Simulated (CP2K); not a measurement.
# CH3Cl3Si (methyltrichlorosilane) at PBE/TZV2P-MOLOPT-PBE-GTH (core potential)

What is the energy change on altering one bond length of CH3Cl3Si (methyltrichlorosilane) at PBE/TZV2P-MOLOPT-PBE-GTH (core potential)? 

The calculation is run with CP2K 2026.2.

### Step 1. The molecule

CH3Cl3Si has 8 atoms, charge 0, and is taken as a singlet. SMILES: `C[Si](Cl)(Cl)Cl`. The shape is that of a PBE0-D4/def2-TZVP optimisation.

Bond lengths: C1–Si2 1.841 Å, Si2–Cl3 2.039 Å, Si2–Cl4 2.039 Å, Si2–Cl5 2.039 Å, C1–H6 1.092 Å, C1–H7 1.092 Å, C1–H8 1.092 Å. Some angles: C1–Si2–Cl3 110.7°, C1–Si2–Cl4 110.7°, C1–Si2–Cl5 110.6°, Cl3–Si2–Cl4 108.3°, Cl3–Si2–Cl5 108.3°, Cl4–Si2–Cl5 108.3°, Si2–C1–H6 110.0°, Si2–C1–H7 110.0°, Si2–C1–H8 110.0°, H6–C1–H7 109.0°.

### Step 2. The energy at PBE/TZV2P-MOLOPT-PBE-GTH (core potential)

File calc.inp:

```
&GLOBAL
    PROJECT calc
    RUN_TYPE ENERGY
    PRINT_LEVEL MEDIUM
&END GLOBAL

&FORCE_EVAL
    METHOD QUICKSTEP
    &DFT
        BASIS_SET_FILE_NAME BASIS_MOLOPT_UZH
        POTENTIAL_FILE_NAME POTENTIAL_UZH
        &QS
            METHOD GPW
            EPS_DEFAULT 1.0E-10
        &END QS
        &MGRID
            CUTOFF 400
            REL_CUTOFF 50
            NGRIDS 4
        &END MGRID
        &POISSON
            PERIODIC NONE
            POISSON_SOLVER MULTIPOLE
        &END POISSON
        &SCF
            SCF_GUESS ATOMIC
            EPS_SCF 1.0E-06
            MAX_SCF 100
            ADDED_MOS 5
            &DIAGONALIZATION
                ALGORITHM STANDARD
            &END DIAGONALIZATION
            &MIXING
                METHOD BROYDEN_MIXING
                ALPHA 0.2
                NBUFFER 4
            &END MIXING
        &END SCF
        &XC
            &XC_FUNCTIONAL PBE
            &END XC_FUNCTIONAL
        &END XC
        &PRINT
            &MOMENTS
                PERIODIC F
                REFERENCE COM
                MAX_MOMENT 1
            &END MOMENTS
            &MO ON
                ENERGIES T
                OCCUPATION_NUMBERS T
                NDIGITS 6
                &EACH
                    QS_SCF 0
                &END EACH
                ADD_LAST NUMERIC
            &END MO
            &HIRSHFELD OFF
            &END HIRSHFELD
        &END PRINT
    &END DFT
    &SUBSYS
        &CELL
            ABC 11 10.6 11.1
            PERIODIC NONE
        &END CELL
        &COORD
            C     -0.728900    -0.279600     0.686100
            Si     0.568900     0.197900    -0.528700
            Cl     2.360400    -0.640000    -0.033600
            Cl     0.065900    -0.429500    -2.402200
            Cl     0.801200     2.223000    -0.573800
            H     -0.844500    -1.365200     0.700800
            H     -0.448300     0.061100     1.684800
            H     -1.682600     0.175200     0.410800
        &END COORD
        &TOPOLOGY
            &CENTER_COORDINATES
            &END CENTER_COORDINATES
        &END TOPOLOGY
        &KIND C
            BASIS_SET TZV2P-MOLOPT-PBE-GTH-q4
            POTENTIAL GTH-PBE-q4
        &END KIND
        &KIND Si
            BASIS_SET TZV2P-MOLOPT-PBE-GTH-q4
            POTENTIAL GTH-PBE-q4
        &END KIND
        &KIND Cl
            BASIS_SET TZV2P-MOLOPT-PBE-GTH-q7
            POTENTIAL GTH-PBE-q7
        &END KIND
        &KIND H
            BASIS_SET TZV2P-MOLOPT-PBE-GTH-q1
            POTENTIAL GTH-PBE-q1
        &END KIND
    &END SUBSYS
&END FORCE_EVAL
```

On the command line:

```sh
$ OMP_NUM_THREADS=1 cp2k.psmp -i calc.inp > calc.out 2>&1
```

Output:

```text
CP2K| version string:                                       CP2K version 2026.2
[...]
 GLOBAL| Method name                                                        CP2K
[...]
 GLOBAL| Run type                                                         ENERGY
[...]
 DFT| Spin restricted Kohn-Sham (RKS) calculation                            RKS
 DFT| Multiplicity                                                             1
[...]
 DFT| Charge                                                                   0
[...]
 FUNCTIONAL| PBE:
 QS| Method:                                                                 GPW
[...]
 QS| Density cutoff [a.u.]:                                                200.0
[...]
 QS| Relative density cutoff [a.u.]:                                        25.0
[...]
                             - Atoms:                                          8
[...]
                             - Spherical basis functions:                    187
[...]
 Number of electrons:                                                         32
[...]
     1 NoMix/Diag. 0.20E+00    1.8     0.81500163       -56.2927590051 -5.63E+01
[...]
    26 Broy./Diag. 0.20E+00    2.1     0.00000089       -56.5035137028 -2.50E-06
  *** SCF run converged in    26 steps ***
[...]
  Overlap energy of the core charge distribution:               0.00000092248684
  Self energy of the core charge distribution:               -128.91405278674725
  Core Hamiltonian energy:                                     31.13633863578514
  Hartree energy:                                              54.10324648810142
  Exchange-correlation energy:                                -12.82904696242228
  Total energy:                                               -56.50351370279613
[...]
                     Mulliken Population Analysis
 #  Atom  Element  Kind  Atomic population                           Net charge
       1     C        1          4.086549                             -0.086549
       2     Si       2          3.210594                              0.789406
       3     Cl       3          7.256838                             -0.256838
       4     Cl       3          7.256654                             -0.256654
       5     Cl       3          7.255695                             -0.255695
       6     H        4          0.978063                              0.021937
       7     H        4          0.977885                              0.022115
       8     H        4          0.977721                              0.022279
 # Total charge                             32.000000                 -0.000000
[...]
  Dipole moment [Debye]
    X= -0.1408655E+01 Y= -0.5081801E+00 Z=  0.1314781E+01  Total=      1.9927883
 ENERGY| Total FORCE_EVAL ( QS ) energy [hartree]            -56.503513702796134
[...]
```

It took 57 s on 1 thread of Arm Neoverse V1, shared host; peak memory 1.4 GiB.

### Step 3. The distorted shape

File job.inp:

```
&GLOBAL
  PROJECT job
  RUN_TYPE ENERGY
  PRINT_LEVEL MEDIUM
&END GLOBAL

&FORCE_EVAL
  METHOD Quickstep
  &DFT
    BASIS_SET_FILE_NAME BASIS_MOLOPT_UZH
    POTENTIAL_FILE_NAME POTENTIAL_UZH
    CHARGE 0
    MULTIPLICITY 1
    &QS
      METHOD GPW
      EPS_DEFAULT 1.0E-10
    &END QS
    &MGRID
      CUTOFF 400
      REL_CUTOFF 50
      NGRIDS 4
    &END MGRID
    ! cluster boundary conditions
    &POISSON
      PERIODIC NONE
      POISSON_SOLVER MULTIPOLE
    &END POISSON
    &SCF
      SCF_GUESS ATOMIC
      EPS_SCF 1.0E-06
      MAX_SCF 40
      &OT ON
        MINIMIZER DIIS
        PRECONDITIONER FULL_SINGLE_INVERSE
      &END OT
      &OUTER_SCF
        EPS_SCF 1.0E-06
        MAX_SCF 8
      &END OUTER_SCF
    &END SCF
    &XC
      &XC_FUNCTIONAL PBE
      &END XC_FUNCTIONAL
    &END XC
    ! extra output
    &PRINT
      &MOMENTS
        PERIODIC F
        REFERENCE COM
        MAX_MOMENT 1
      &END MOMENTS
      &MO_CUBES
        NLUMO 1
        NHOMO -1
        WRITE_CUBE F
      &END MO_CUBES
      &HIRSHFELD OFF
      &END HIRSHFELD
    &END PRINT
  &END DFT
  ! structure
  &SUBSYS
    &CELL
      ABC [angstrom] 11 10.6 12.6
      PERIODIC NONE
    &END CELL
    &COORD
      C     -0.326503     0.222316     2.184889
      Si     0.971297     0.699816     0.970089
      Cl     2.762797    -0.138084     1.465189
      Cl     0.065900    -0.429500    -2.402200
      Cl     1.203597     2.724916     0.924989
      H     -0.442103    -0.863284     2.199589
      H     -0.045903     0.563016     3.183589
      H     -1.280203     0.677116     1.909589
    &END COORD
    &TOPOLOGY
      &CENTER_COORDINATES
      &END CENTER_COORDINATES
    &END TOPOLOGY
    &KIND C
      BASIS_SET TZV2P-MOLOPT-PBE-GTH-q4
      POTENTIAL GTH-PBE-q4
    &END KIND
    &KIND Si
      BASIS_SET TZV2P-MOLOPT-PBE-GTH-q4
      POTENTIAL GTH-PBE-q4
    &END KIND
    &KIND Cl
      BASIS_SET TZV2P-MOLOPT-PBE-GTH-q7
      POTENTIAL GTH-PBE-q7
    &END KIND
    &KIND H
      BASIS_SET TZV2P-MOLOPT-PBE-GTH-q1
      POTENTIAL GTH-PBE-q1
    &END KIND
  &END SUBSYS
&END FORCE_EVAL
```

On the command line:

```sh
$ OMP_NUM_THREADS=1 cp2k.psmp job.inp > job.out
```

Output, cut to the lines that bear on the results:

```text
CP2K| version string:                                       CP2K version 2026.2
[...]
 GLOBAL| Method name                                                        CP2K
[...]
 GLOBAL| Run type                                                         ENERGY
[...]
 DFT| Spin restricted Kohn-Sham (RKS) calculation                            RKS
 DFT| Multiplicity                                                             1
[...]
 DFT| Charge                                                                   0
[...]
 FUNCTIONAL| PBE:
 QS| Method:                                                                 GPW
[...]
 QS| Density cutoff [a.u.]:                                                200.0
[...]
 QS| Relative density cutoff [a.u.]:                                        25.0
[...]
                             - Atoms:                                          8
[...]
                             - Spherical basis functions:                    187
[...]
 Number of electrons:                                                         32
[...]
     1 OT DIIS     0.80E-01    2.0     0.08454333       -54.3977597603 -5.44E+01
[...]
    14 OT DIIS     0.80E-01    2.1     0.00000066       -56.3694907231 -1.41E-10
  *** SCF run converged in    14 steps ***
[...]
  Overlap energy of the core charge distribution:               0.00000092139546
  Self energy of the core charge distribution:               -128.91405278674725
  Core Hamiltonian energy:                                     30.83179751696780
  Hartree energy:                                              54.37349116364535
  Exchange-correlation energy:                                -12.66072753836862
  Total energy:                                               -56.36949072310725
[...]
                     Mulliken Population Analysis
 #  Atom  Element  Kind  Atomic population                           Net charge
       1     C        1          4.061002                             -0.061002
       2     Si       2          3.289773                              0.710227
       3     Cl       3          7.170310                             -0.170310
       4     Cl       3          7.427283                             -0.427283
[...]
  Dipole moment [Debye]
    X=  0.2377673E+00 Y=  0.1540629E+01 Z=  0.7343477E+01  Total=      7.5071115
[...]
 HOMO - LUMO gap [eV] :    0.480812
 ENERGY| Total FORCE_EVAL ( QS ) energy [hartree]            -56.369490723107248
[...]
```

It took 2 min on 1 thread of Arm Neoverse V1, shared host; peak memory 1.1 GiB.

### Step 4. Summary of results

At PBE/TZV2P-MOLOPT-PBE-GTH (core potential):

```
                                                           quantity         value
                                          first shape: total energy  -56.50351 Eh
                                         first shape: dipole moment        1.99 D
                                           first shape: HOMO energy      -7.74 eV
                                           first shape: LUMO energy      -0.87 eV
                                         first shape: HOMO–LUMO gap       6.87 eV
                                      distorted shape: total energy  -56.36949 Eh
                                     distorted shape: dipole moment        7.51 D
                                       distorted shape: HOMO energy      -5.82 eV
                                       distorted shape: LUMO energy      -5.34 eV
                                     distorted shape: HOMO–LUMO gap       0.48 eV
energy change with the Si2–Cl4 bond stretched from 2.039 to 3.670 Å      3.647 eV
```

In words: One bond (distorted shape) is far stretched, which a spin-restricted single reference describes badly; a broken-symmetry solution may lie lower. With the Si2–Cl4 bond stretched from 2.039 to 3.670 Å the energy rises by 3.65 eV (352 kJ/mol). The first shape isn't relaxed at this level, so the change isn't measured from a minimum. A restricted reference can't describe the breaking bond well at this length.
